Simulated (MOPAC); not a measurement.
**CH5AlFN (SMILES C[NH][AlH][F]) at AM1**

What is the vertical ionisation energy of CH5AlFN at AM1? 

The results are computed with MOPAC 23.2.5.

5 further runs of the same task are left out: 5 set aside as unsound or not needed.

### 1 The structure to begin with

CH5AlFN: 9 atoms, total charge 0, spin state singlet. As SMILES, `C[NH][AlH][F]`. The shape was relaxed beforehand at AM1. This is one conformer, not always the lowest.

Bond lengths: C1–N2 1.419 Å, N2–Al3 1.672 Å, Al3–F4 1.591 Å, C1–H5 1.127 Å, C1–H6 1.124 Å, C1–H7 1.127 Å, N2–H8 0.991 Å, Al3–H9 1.422 Å. Some angles: C1–N2–Al3 123.1°, N2–Al3–F4 114.9°, C1–N2–H8 112.9°, Al3–N2–H8 124.0°, N2–C1–H5 111.4°, N2–C1–H6 110.4°, N2–C1–H7 111.4°, N2–Al3–H9 123.1°, F4–Al3–H9 122.0°, H5–C1–H6 108.1°.

### 2 Vibrational wavenumbers at AM1

The input, run.mop:

```
FORCE THERMO(298,398,100) AM1 AUX(PRECISION=9) THREADS=1
job CH5AlFN

C     -0.457157 +1     0.781319 +1    -0.767338 +1
N      0.008946 +1    -0.488177 +1    -0.336671 +1
Al     0.628700 +1    -0.761561 +1     1.191981 +1
F      1.092967 +1    -2.258302 +1     1.468545 +1
H     -1.546277 +1     0.743278 +1    -1.053231 +1
H     -0.337748 +1     1.541643 +1     0.051683 +1
H      0.114188 +1     1.144421 +1    -1.667915 +1
H     -0.073792 +1    -1.186983 +1    -1.034906 +1
H      0.738097 +1     0.256416 +1     2.179472 +1
```

Launch:

```sh
$ mopac run.mop
```

run.out:

```text
MOPAC v23.2.5
AM1 CALCULATION RESULTS
[...]
           Empirical Formula: C H5 N Al F  =     9 atoms
      MOLECULAR POINT GROUP   :   Cs
[...]
 DIPOLE           X         Y         Z       TOTAL
 POINT-CHG.    -2.473     0.471    -0.003     2.518
 HYBRID         0.556    -1.284     0.001     1.399
 SUM           -1.917    -0.812    -0.002     2.082
          GRADIENT NORM =   0.08235
[...]
          ZERO POINT ENERGY      41.226 KCAL/MOL
[...]
 FREQUENCY           145.41         C 1 -- N 2         +26.1% (350.7%)      0.0%
[...]
 FREQUENCY           187.40         C 1 -- H 5         +33.3% (304.2%)      0.0%
[...]
 FREQUENCY          2969.57         C 1 -- H 7         +48.7% ( 72.2%)     97.4%
[...]
 FREQUENCY          2994.66         C 1 -- H 6         +52.1% ( 74.7%)     98.9%
[...]
 FREQUENCY          3083.16         C 1 -- H 6         +47.4% ( 66.6%)     98.2%
[...]
 FREQUENCY          3523.14         N 2 -- H 8         +98.8% (100.0%)    100.0%
[...]
   TEMP. (K)   PARTITION FUNCTION   H.O.F.    ENTHALPY  HEAT CAPACITY ENTROPY
                                   KCAL/MOL   CAL/MOLE    CAL/K/MOL  CAL/K/MOL
 298.00  VIB.     0.7660D+01                  1705.7556    11.7574     9.7701
         ROT.     0.5946D+05                   888.2803     2.9808    24.8262
         INT.     0.4555D+06                  2594.0359    14.7382    34.5963
         TRA.     0.6537D+27                  1480.4672     4.9680    38.9381
         TOT.                     -122.860    4074.5031    19.7062    73.5344
 298.00  VIB.     0.7660D+01                  1705.7556    11.7574     9.7701
         ROT.     0.5946D+05                   888.2803     2.9808    24.8262
[...]
           FORCE CONSTANT IN CARTESIAN COORDINATES (Millidynes/A)
    ATOM   CHEMICAL       X               Y               Z
   NUMBER   SYMBOL  FORCE CONSTANT  FORCE CONSTANT  FORCE CONSTANT
      1       C       10.437023        8.221862        7.467942
      2       N       11.752527       10.855667        1.252321
      3      Al       10.147037        6.806202        0.774769
      4       F        8.043328        0.496371        0.106748
      5       H        1.409985        1.613357        3.510456
      6       H        1.392903        4.586433        0.635919
      7       H        1.407102        1.617258        3.509438
      8       H        2.014253        6.054198        0.220338
      9       H        0.597241        1.932714        0.133188
[...]
 * JOB ENDED NORMALLY *
[...]
```

Wall time 0.12 s (1 thread of Arm Neoverse N1, shared host).

### 3 The doublet cation: a single-point energy at AM1

The input, job.mop:

```
AM1 DISP UHF CHARGE=1 1SCF THREADS=1 AUX(PRECISION=6)
CH5AlFN, AM1

C     -0.457157 1     0.781319 1    -0.767338 1
N      0.008946 1    -0.488177 1    -0.336671 1
Al     0.628700 1    -0.761561 1     1.191981 1
F      1.092967 1    -2.258302 1     1.468545 1
H     -1.546277 1     0.743278 1    -1.053231 1
H     -0.337748 1     1.541643 1     0.051683 1
H      0.114188 1     1.144421 1    -1.667915 1
H     -0.073792 1    -1.186983 1    -1.034906 1
H      0.738097 1     0.256416 1     2.179472 1
```

Launch:

```sh
$ mopac job.mop
```

job.out, shortened:

```text
MOPAC v23.2.5
AM1 CALCULATION RESULTS
[...]
           Empirical Formula: C H5 N Al F  =     9 atoms
      MOLECULAR POINT GROUP   :   Cs
[...]
     SCF FIELD WAS ACHIEVED
[...]
                              SUM =         82.60363 KCAL/MOL = FINAL HEAT OF FORMATION
          TOTAL ENERGY            =       -933.20862 EV
          ELECTRONIC ENERGY       =      -2272.35385 EV
          CORE-CORE REPULSION     =       1339.14524 EV
          COSMO AREA              =        112.08 SQUARE ANGSTROMS
          COSMO VOLUME            =         98.44 CUBIC ANGSTROMS
          IONIZATION POTENTIAL    =         16.861014 EV
          ALPHA SOMO LUMO (EV)    =        -16.909 -5.234
          BETA  SOMO LUMO (EV)    =        -16.861 -8.227
          NO. OF ALPHA ELECTRONS  =         12
          NO. OF BETA  ELECTRONS  =         11
          MOLECULAR WEIGHT        =         77.0371         POINT GROUP:  Cs
[...]
              NET ATOMIC CHARGES AND DIPOLE CONTRIBUTIONS
  ATOM NO.   TYPE          CHARGE      No. of ELECS.   s-Pop       p-Pop
    1          C          -0.213075        4.2131     1.24644     2.96663
    2          N          -0.124753        5.1248     1.54794     3.57681
    3         Al           0.873140        2.1269     0.88670     1.24016
    4          F          -0.302577        7.3026     1.86160     5.44097
    5          H           0.201629        0.7984     0.79837
    6          H           0.158714        0.8413     0.84129
    7          H           0.200917        0.7991     0.79908
    8          H           0.241256        0.7587     0.75874
    9          H          -0.035251        1.0353     1.03525
 DIPOLE           X         Y         Z       TOTAL
 POINT-CHG.    -2.293     4.802    -3.087     6.152
 HYBRID        -0.142    -1.290    -1.261     1.809
 SUM           -2.435     3.512    -4.348     6.096
[...]
                    (S**2)  =    0.760026
[...]
 * JOB ENDED NORMALLY *
[...]
```

It took 0.04 s on 1 thread of Arm Neoverse N1, shared host.

### 4 Summary of results

At AM1:

```
                                          quantity            value
                     run 2, AM1: heat of formation  -122.9 kcal/mol
            run 2, AM1: lowest harmonic wavenumber         145 cm⁻¹
           run 2, AM1: highest harmonic wavenumber        3523 cm⁻¹
                     run 2, AM1: zero-point energy     172.5 kJ/mol
                      doublet cation: total energy     -34.29478 Eh
        doublet cation: HOMO energy (over α and β)        -16.86 eV
        doublet cation: LUMO energy (over α and β)         -8.23 eV
                 doublet cation: heat of formation    82.6 kcal/mol
                              doublet cation: ⟨S²⟩            0.760
vertical ionisation energy (to the doublet cation)         8.910 eV
```

Removing an electron at fixed nuclei costs 8.91 eV (860 kJ/mol). All 21 modes (run 2, AM1) are real, so the shape is a minimum at this level.
